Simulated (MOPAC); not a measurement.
**C3H8AlF (SMILES C[CH2][Al]([CH3])[F]) at PM6-D3**

What is the vertical ionisation energy of C3H8AlF at PM6-D3? 

Program for the calculation: MOPAC 23.2.5.

3 further runs of the same task are left out: 3 set aside as unsound or not needed.

### 1 The molecule

C3H8AlF: 13 atoms, total charge 0, spin state singlet. SMILES: `C[CH2][Al]([CH3])[F]`. The shape was relaxed beforehand at PM6-D3. This is one conformer, not always the lowest.

Bond lengths: C1–C2 1.514 Å, C2–Al3 1.935 Å, Al3–C4 1.934 Å, Al3–F5 1.645 Å, C1–H6 1.100 Å, C1–H7 1.098 Å, C1–H8 1.098 Å, C2–H9 1.105 Å, C2–H10 1.105 Å, C4–H11 1.092 Å, C4–H12 1.092 Å, C4–H13 1.092 Å. Some angles: C1–C2–Al3 109.5°, C2–Al3–C4 127.1°, C2–Al3–F5 115.9°, C4–Al3–F5 117.0°, C1–C2–H9 112.0°, C1–C2–H10 112.0°, Al3–C2–H9 108.4°, Al3–C2–H10 108.4°, C2–C1–H6 110.2°, C2–C1–H7 113.1°.

### 2 The harmonic vibrations at PM6-D3

mol.mop

```
PM6-D3 FORCE THERMO AUX(PRECISION=6) THREADS=1
C3H8AlF

C     -1.267500 1     0.827887 1     0.777219 1
C     -0.259763 1     1.366345 1    -0.216782 1
Al     0.933965 1    -0.056445 1    -0.761109 1
C      0.925381 1    -1.887733 1    -0.138727 1
F      2.074789 1     0.348375 1    -1.874735 1
H     -1.948338 1     1.629156 1     1.100173 1
H     -0.803416 1     0.432267 1     1.690577 1
H     -1.902512 1     0.034996 1     0.359980 1
H     -0.747294 1     1.777252 1    -1.118953 1
H      0.346241 1     2.185235 1     0.210768 1
H      1.759707 1    -2.434528 1    -0.583460 1
H     -0.013447 1    -2.366254 1    -0.424127 1
H      1.015830 1    -1.906539 1     0.948862 1
```

On the command line:

```sh
$ mopac mol.mop
```

mol.out:

```text
MOPAC v23.2.5
PM6-D3 CALCULATION RESULTS

 *  PM6-D3     - CORRECT DISPERSION USING D3 METHOD
 *  FORCE      - FORCE CALCULATION SPECIFIED
 *  THREADS=1  - MULTI-THREADING NOT USED
 *  AUX        - OUTPUT AUXILIARY INFORMATION
 *  THERMO     - THERMODYNAMIC QUANTITIES TO BE CALCULATED
PM6-D3 FORCE THERMO AUX(PRECISION=6) THREADS=1
 C3H8AlF

   ATOM   CHEMICAL          X               Y               Z
  NUMBER   SYMBOL      (ANGSTROMS)     (ANGSTROMS)     (ANGSTROMS)

     1       C         -1.26750000  *   0.82788700  *   0.77721900  *
     2       C         -0.25976300  *   1.36634500  *  -0.21678200  *
     3      Al          0.93396500  *  -0.05644500  *  -0.76110900  *
[... 9 lines of this table left out ...]
    13       H          1.01583000  *  -1.90653900  *   0.94886200  *

          CARTESIAN COORDINATES

    NO.       ATOM           X           Y           Z

     1         C         -1.2675      0.8279      0.7772
     2         C         -0.2598      1.3663     -0.2168
     3        Al          0.9340     -0.0564     -0.7611
[... 9 lines of this table left out ...]
    13         H          1.0158     -1.9065      0.9489

           Empirical Formula: C3 H8 Al F  =    13 atoms

      MOLECULAR POINT GROUP   :   Cs

      RHF CALCULATION, NO. OF DOUBLY OCCUPIED LEVELS = 15

          HEAT OF FORMATION =    -126.766260 KCALS/MOLE

          CARTESIAN COORDINATE DERIVATIVES

   NUMBER  ATOM         X            Y            Z

     1       C     -0.007032     0.004546     0.013326
     2       C      0.014908    -0.002986     0.035468
     3      Al     -0.025620    -0.013464    -0.036847
[... 9 lines of this table left out ...]
    13       H      0.005864     0.000969    -0.006328

 DIPOLE           X         Y         Z       TOTAL
 POINT-CHG.    -2.355    -0.368    -0.053     2.384
 HYBRID         0.022     0.044     0.003     0.049
 SUM           -2.333    -0.324    -0.050     2.356

          GRADIENT NORM =   0.08886

          MOLECULAR WEIGHT =   90.08

          ROTATIONAL CONSTANTS IN CM(-1)

          A =    0.17136166   B =    0.08710359   C =    0.05969463

           PRINCIPAL MOMENTS OF INERTIA IN UNITS OF 10**(-40)*GRAM-CM**2

          A =      163.3548   B =      321.3731   C =      468.9325

          ORIENTATION OF MOLECULE IN FORCE CALCULATION

    NO.       ATOM         X         Y         Z

     1          C      -1.8544   -1.5422   -0.0013
     2          C      -0.3399   -1.5422   -0.0013
     3         Al       0.3058    0.2823   -0.0013
[... 9 lines of this table left out ...]
    13          H      -1.4199    1.8792   -0.9098

    FIRST DERIVATIVES WILL BE USED IN THE CALCULATION OF SECOND DERIVATIVES

          ESTIMATED TIME TO COMPLETE CALCULATION =        0.61 SECONDS

    FOR POINT-GROUP Cs   THERE ARE   2 UNIQUE SYMMETRY FUNCTIONS.

 STEP:   1 TIME =     0.01 SECS, INTEGRAL =      0.01 TIME LEFT: 172799.98
 STEP:   2 TIME =     0.00 SECS, INTEGRAL =      0.01 TIME LEFT: 172799.98
 STEP:   3 TIME =     0.01 SECS, INTEGRAL =      0.02 TIME LEFT: 172799.97
 STEP:   4 TIME =     0.01 SECS, INTEGRAL =      0.03 TIME LEFT: 172799.96
 STEP:   5 TIME =     0.01 SECS, INTEGRAL =      0.04 TIME LEFT: 172799.96
 STEP:   6 TIME =     0.01 SECS, INTEGRAL =      0.04 TIME LEFT: 172799.95
 STEP:   7 TIME =     0.00 SECS, INTEGRAL =      0.05 TIME LEFT: 172799.95
 STEP:   8 TIME =     0.00 SECS, INTEGRAL =      0.05 TIME LEFT: 172799.94
 STEP:   9 TIME =     0.01 SECS, INTEGRAL =      0.06 TIME LEFT: 172799.93
 STEP:  10 TIME =     0.00 SECS, INTEGRAL =      0.06 TIME LEFT: 172799.93
 STEP:  11 TIME =     0.00 SECS, INTEGRAL =      0.07 TIME LEFT: 172799.93
 STEP:  12 TIME =     0.01 SECS, INTEGRAL =      0.07 TIME LEFT: 172799.92
 STEP:  13 TIME =     0.01 SECS, INTEGRAL =      0.08 TIME LEFT: 172799.91
 STEP:  14 TIME =     0.01 SECS, INTEGRAL =      0.09 TIME LEFT: 172799.90
 STEP:  15 TIME =     0.00 SECS, INTEGRAL =      0.09 TIME LEFT: 172799.90
 STEP:  16 TIME =     0.01 SECS, INTEGRAL =      0.10 TIME LEFT: 172799.89
 STEP:  17 TIME =     0.00 SECS, INTEGRAL =      0.11 TIME LEFT: 172799.89
 STEP:  18 TIME =     0.00 SECS, INTEGRAL =      0.11 TIME LEFT: 172799.88
 STEP:  19 TIME =     0.00 SECS, INTEGRAL =      0.11 TIME LEFT: 172799.88
 STEP:  20 TIME =     0.00 SECS, INTEGRAL =      0.12 TIME LEFT: 172799.88
 STEP:  21 TIME =     0.00 SECS, INTEGRAL =      0.12 TIME LEFT: 172799.87
 STEP:  22                       INTEGRAL =      0.12 TIME LEFT: 172799.87
 STEP:  23                       INTEGRAL =      0.12 TIME LEFT: 172799.87
 STEP:  24                       INTEGRAL =      0.12 TIME LEFT: 172799.87
 STEP:  25 TIME =     0.00 SECS, INTEGRAL =      0.12 TIME LEFT: 172799.87
 STEP:  26 TIME =     0.01 SECS, INTEGRAL =      0.13 TIME LEFT: 172799.86
 STEP:  27 TIME =     0.00 SECS, INTEGRAL =      0.14 TIME LEFT: 172799.86
 STEP:  28                       INTEGRAL =      0.14 TIME LEFT: 172799.86
 STEP:  29                       INTEGRAL =      0.14 TIME LEFT: 172799.86
 STEP:  30                       INTEGRAL =      0.14 TIME LEFT: 172799.86
 STEP:  31 TIME =     0.01 SECS, INTEGRAL =      0.14 TIME LEFT: 172799.85
 STEP:  32 TIME =     0.00 SECS, INTEGRAL =      0.15 TIME LEFT: 172799.84
 STEP:  33 TIME =     0.00 SECS, INTEGRAL =      0.15 TIME LEFT: 172799.84
 STEP:  34 TIME =     0.00 SECS, INTEGRAL =      0.16 TIME LEFT: 172799.84
 STEP:  35 TIME =     0.01 SECS, INTEGRAL =      0.16 TIME LEFT: 172799.83
 STEP:  36 TIME =     0.00 SECS, INTEGRAL =      0.17 TIME LEFT: 172799.82
 STEP:  37                       INTEGRAL =      0.17 TIME LEFT: 172799.82
 STEP:  38                       INTEGRAL =      0.17 TIME LEFT: 172799.82
 STEP:  39                       INTEGRAL =      0.17 TIME LEFT: 172799.82
[... 28 lines left out ...]
          HEAT OF FORMATION =    -126.766260 KCALS/MOLE
[... 91 lines left out ...]
           MASS-WEIGHTED COORDINATE ANALYSIS (NORMAL COORDINATES)
[... 91 lines left out ...]
 TRANSITION DIPOLE   0.1732         C  2 -- Al 3         +12.1% (603.5%)      0.0%
[... 7 lines left out ...]
 TRANSITION DIPOLE   0.2244         C  1 -- Al 3         +12.5% (338.5%)      4.6%
[... 7 lines left out ...]
 TRANSITION DIPOLE   0.3634         C  1 -- H  7         +15.7% (164.8%)      0.0%
[... 7 lines left out ...]
 TRANSITION DIPOLE   0.9776         C  4 -- H 11         +10.7% (150.2%)     61.2%
[... 7 lines left out ...]
 TRANSITION DIPOLE   0.3334         C  1 -- H  8         +19.7% (161.4%)      0.5%
[... 7 lines left out ...]
 TRANSITION DIPOLE   0.1432         C  4 -- H 12         +31.5% (185.6%)      0.4%
[... 7 lines left out ...]
 TRANSITION DIPOLE   0.4680         C  1 -- C  2         +15.9% (178.3%)      0.1%
[... 7 lines left out ...]
 TRANSITION DIPOLE   0.3936         C  1 -- C  2         +12.8% ( 72.9%)      3.4%
[... 7 lines left out ...]
 TRANSITION DIPOLE   0.6343         C  2 -- H  9         +31.8% ( 85.7%)      9.8%
[... 7 lines left out ...]
 TRANSITION DIPOLE   0.2692         Al 3 -- F  5         +14.7% ( 53.3%)     94.1%
[... 7 lines left out ...]
 TRANSITION DIPOLE   0.9851         C  4 -- H 13         +34.9% ( 76.4%)     10.1%
[... 7 lines left out ...]
 TRANSITION DIPOLE   1.8409         C  4 -- H 11         +13.3% ( 56.5%)     74.0%
[... 7 lines left out ...]
 TRANSITION DIPOLE   0.2162         C  2 -- H  9         +23.0% ( 57.9%)      4.8%
[... 7 lines left out ...]
 TRANSITION DIPOLE   2.8897         Al 3 -- C  4         +20.6% ( 62.7%)     55.8%
[... 7 lines left out ...]
 TRANSITION DIPOLE   0.2919         C  2 -- Al 3         +11.8% ( 45.3%)     83.0%
[... 7 lines left out ...]
 TRANSITION DIPOLE   0.1988         C  2 -- H  9         +18.5% ( 53.0%)      8.7%
[... 7 lines left out ...]
 TRANSITION DIPOLE   0.0610         C  1 -- Al 3         +10.7% ( 53.0%)     36.7%
[... 7 lines left out ...]
 TRANSITION DIPOLE   0.6360         C  4 -- H 12         +21.1% ( 39.8%)     12.1%
[... 7 lines left out ...]
 TRANSITION DIPOLE   0.5420         C  2 -- H  9         +27.4% ( 61.6%)      0.7%
[... 7 lines left out ...]
 TRANSITION DIPOLE   0.4257         C  1 -- H  7         +24.9% ( 42.6%)      5.8%
[... 7 lines left out ...]
 TRANSITION DIPOLE   0.8960         C  4 -- H 12         +22.3% ( 42.6%)      0.5%
[... 7 lines left out ...]
 TRANSITION DIPOLE   0.6114         C  1 -- H  8         +20.5% ( 39.8%)      0.6%
[... 5 lines left out ...]
 VIBRATION         23   13A'          ATOM PAIR      ENERGY CONTRIBUTION    RADIAL
 FREQUENCY          1306.45         C  2 -- H  9         +27.6% ( 58.9%)      0.9%
 TRANSITION DIPOLE   0.9418         C  2 -- H 10         +27.6% ( 58.9%)      0.4%
 TRAVEL (Ang.)       0.3000         C  1 -- C  2         +12.0% ( 38.7%)     89.1%
 REDUCED MASS        0.5735         C  2 -- Al 3          +9.7% ( 34.9%)     42.1%
 EFFECTIVE MASS      3.3141
 FORCE CONSTANT      0.5767

 VIBRATION         24   14A'          ATOM PAIR      ENERGY CONTRIBUTION    RADIAL
 FREQUENCY          1309.38         C  4 -- H 11         +24.3% ( 52.8%)      2.7%
 TRANSITION DIPOLE   0.9898         C  4 -- H 13         +23.2% ( 51.6%)      0.8%
 TRAVEL (Ang.)       0.3221         C  4 -- H 12         +23.2% ( 51.6%)      1.0%
 REDUCED MASS        0.4964         Al 3 -- C  4          +8.3% ( 30.9%)     97.5%
 EFFECTIVE MASS      2.9003
 FORCE CONSTANT      0.5015

 VIBRATION         25   15A'          ATOM PAIR      ENERGY CONTRIBUTION    RADIAL
 FREQUENCY          1354.58         C  1 -- H  8         +29.2% ( 57.2%)      1.2%
 TRANSITION DIPOLE   0.6259         C  1 -- H  7         +29.2% ( 57.2%)      2.0%
 TRAVEL (Ang.)       0.3164         C  1 -- H  6         +26.7% ( 54.7%)      1.8%
 REDUCED MASS        0.4972         C  1 -- Al 3          +7.4% ( 28.8%)     60.7%
 EFFECTIVE MASS      2.1960
 FORCE CONSTANT      0.5375

 VIBRATION         26   16A'          ATOM PAIR      ENERGY CONTRIBUTION    RADIAL
 FREQUENCY          2688.00         C  1 -- H  6         +69.8% ( 86.4%)     99.6%
 TRANSITION DIPOLE   0.4246         C  1 -- H  8         +13.9% ( 38.6%)     82.3%
 TRAVEL (Ang.)       0.2136         C  1 -- H  7         +13.9% ( 38.5%)     85.0%
 REDUCED MASS        0.5496         C  1 -- Al 3          +0.9% (  9.6%)     42.5%
 EFFECTIVE MASS      1.4409
 FORCE CONSTANT      2.3397

 VIBRATION         27   11A"          ATOM PAIR      ENERGY CONTRIBUTION    RADIAL
 FREQUENCY          2691.30         C  2 -- H 10         +32.8% ( 59.3%)     98.8%
 TRANSITION DIPOLE   0.2065         C  2 -- H  9         +32.8% ( 59.3%)     97.7%
 TRAVEL (Ang.)       0.3014         C  1 -- H  7         +16.3% ( 41.7%)     97.5%
 REDUCED MASS        0.2757         C  1 -- H  8         +16.2% ( 41.6%)     98.9%
 EFFECTIVE MASS      1.4111
 FORCE CONSTANT      1.1767

 VIBRATION         28   12A"          ATOM PAIR      ENERGY CONTRIBUTION    RADIAL
 FREQUENCY          2713.82         C  4 -- H 12         +32.9% ( 59.0%)     99.1%
 TRANSITION DIPOLE   0.1129         C  4 -- H 13         +32.7% ( 58.8%)     96.1%
 TRAVEL (Ang.)       0.3130         C  1 -- H  7         +10.6% ( 33.5%)     97.2%
 REDUCED MASS        0.2535         C  1 -- H  8         +10.6% ( 33.5%)     98.7%
 EFFECTIVE MASS      1.4591
 FORCE CONSTANT      1.1002

 VIBRATION         29   13A"          ATOM PAIR      ENERGY CONTRIBUTION    RADIAL
 FREQUENCY          2715.76         C  1 -- H  8         +22.1% ( 48.4%)     98.7%
 TRANSITION DIPOLE   0.9424         C  1 -- H  7         +22.1% ( 48.4%)     97.2%
 TRAVEL (Ang.)       0.3691         C  4 -- H 12         +16.8% ( 42.1%)     99.2%
 REDUCED MASS        0.1823         C  4 -- H 13         +16.0% ( 41.1%)     95.8%
 EFFECTIVE MASS      1.4672         C  2 -- H  9         +10.5% ( 33.3%)     97.4%
 FORCE CONSTANT      0.7920         C  2 -- H 10         +10.4% ( 33.2%)     98.5%

 VIBRATION         30   17A'          ATOM PAIR      ENERGY CONTRIBUTION    RADIAL
 FREQUENCY          2716.31         C  4 -- H 11         +66.3% ( 83.8%)     99.3%
 TRANSITION DIPOLE   0.6747         C  4 -- H 13         +16.9% ( 42.2%)     90.2%
 TRAVEL (Ang.)       0.2199         C  4 -- H 12         +15.9% ( 41.0%)     81.7%
 REDUCED MASS        0.5134         Al 3 -- C  4          +0.9% (  9.7%)      0.0%
 EFFECTIVE MASS      1.4690
 FORCE CONSTANT      2.2319

 VIBRATION         31   18A'          ATOM PAIR      ENERGY CONTRIBUTION    RADIAL
 FREQUENCY          2764.33         C  2 -- H  9         +47.5% ( 67.9%)     97.3%
 TRANSITION DIPOLE   0.6013         C  2 -- H 10         +47.5% ( 67.9%)     95.7%
 TRAVEL (Ang.)       0.2346         C  1 -- H  6          +2.7% ( 16.3%)    100.0%
 REDUCED MASS        0.4434         C  1 -- H  7          +0.7% (  8.2%)     92.3%
 EFFECTIVE MASS      1.2231
 FORCE CONSTANT      1.9961

 VIBRATION         32   19A'          ATOM PAIR      ENERGY CONTRIBUTION    RADIAL
 FREQUENCY          2791.83         C  4 -- H 12         +31.5% ( 54.1%)     95.1%
 TRANSITION DIPOLE   0.5760         C  4 -- H 13         +31.5% ( 54.1%)     95.0%
 TRAVEL (Ang.)       0.2907         C  4 -- H 11         +29.9% ( 52.7%)     95.6%
 REDUCED MASS        0.2858         C  1 -- H  7          +2.4% ( 15.0%)     96.4%
 EFFECTIVE MASS      1.1193
 FORCE CONSTANT      1.3125

 VIBRATION         33   20A'          ATOM PAIR      ENERGY CONTRIBUTION    RADIAL
 FREQUENCY          2793.58         C  1 -- H  7         +33.3% ( 55.8%)     96.5%
 TRANSITION DIPOLE   0.4276         C  1 -- H  8         +33.3% ( 55.8%)     95.0%
 TRAVEL (Ang.)       0.2974         C  1 -- H  6         +22.7% ( 46.0%)     93.5%
 REDUCED MASS        0.2729         C  4 -- H 12          +2.3% ( 14.7%)     94.8%
 EFFECTIVE MASS      1.1549
 FORCE CONSTANT      1.2546

      SYMMETRY NUMBER FOR POINT-GROUP Cs  =  1

          SYSTEM IS A GROUND STATE

 C3H8AlF

          MOLECULE IS NOT LINEAR

          THERE ARE 33 GENUINE VIBRATIONS IN THIS SYSTEM
          THIS THERMODYNAMICS CALCULATION IS LIMITED TO
          MOLECULES WHICH HAVE NO INTERNAL ROTATIONS

                    CALCULATED THERMODYNAMIC PROPERTIES
                                          *
   TEMP. (K)   PARTITION FUNCTION   H.O.F.    ENTHALPY  HEAT CAPACITY ENTROPY
                                   KCAL/MOL   CAL/MOLE    CAL/K/MOL  CAL/K/MOL

 298.00  VIB.     0.4015D+02                  2702.1423    17.9830    16.4054
         ROT.     0.1770D+06                   888.2803     2.9808    26.9940
         INT.     0.7106D+07                  3590.4226    20.9638    43.3993
[... 127 lines of this table left out ...]
         TOT.                     -123.791    8046.3389    32.3682    91.3441

   *: NOTE: HEATS OF FORMATION ARE RELATIVE TO THE
            ELEMENTS IN THEIR STANDARD STATE AT 298K
              (=  Standard Enthalpy of Formation).

            Hvib:  Zero-point energy is not included.
                   frequencies of less than zero cm-1 are not included.
            Hrot = (3/2)RT
            Htra = (3/2)RT + pV = (5/2)RT

            Heat capacity is Cp, not Cv

           FORCE CONSTANT IN CARTESIAN COORDINATES (Millidynes/A)

    ATOM   CHEMICAL       X               Y               Z
   NUMBER   SYMBOL  FORCE CONSTANT  FORCE CONSTANT  FORCE CONSTANT

      1       C        7.401441        6.168168        6.291016
      2       C        7.427759        6.599050        5.833297
      3      Al        7.917887        7.658466        1.390048
[... 9 lines of this table left out ...]
     13       H        1.794158        0.636076        2.981823

 *                    *
 * JOB ENDED NORMALLY *
 *                    *

 TOTAL JOB TIME:             0.23 SECONDS

 == MOPAC DONE ==
```

Wall time 0.24 s (1 thread of Arm Neoverse V2, shared host).

(Continued in part 2 of 2.)
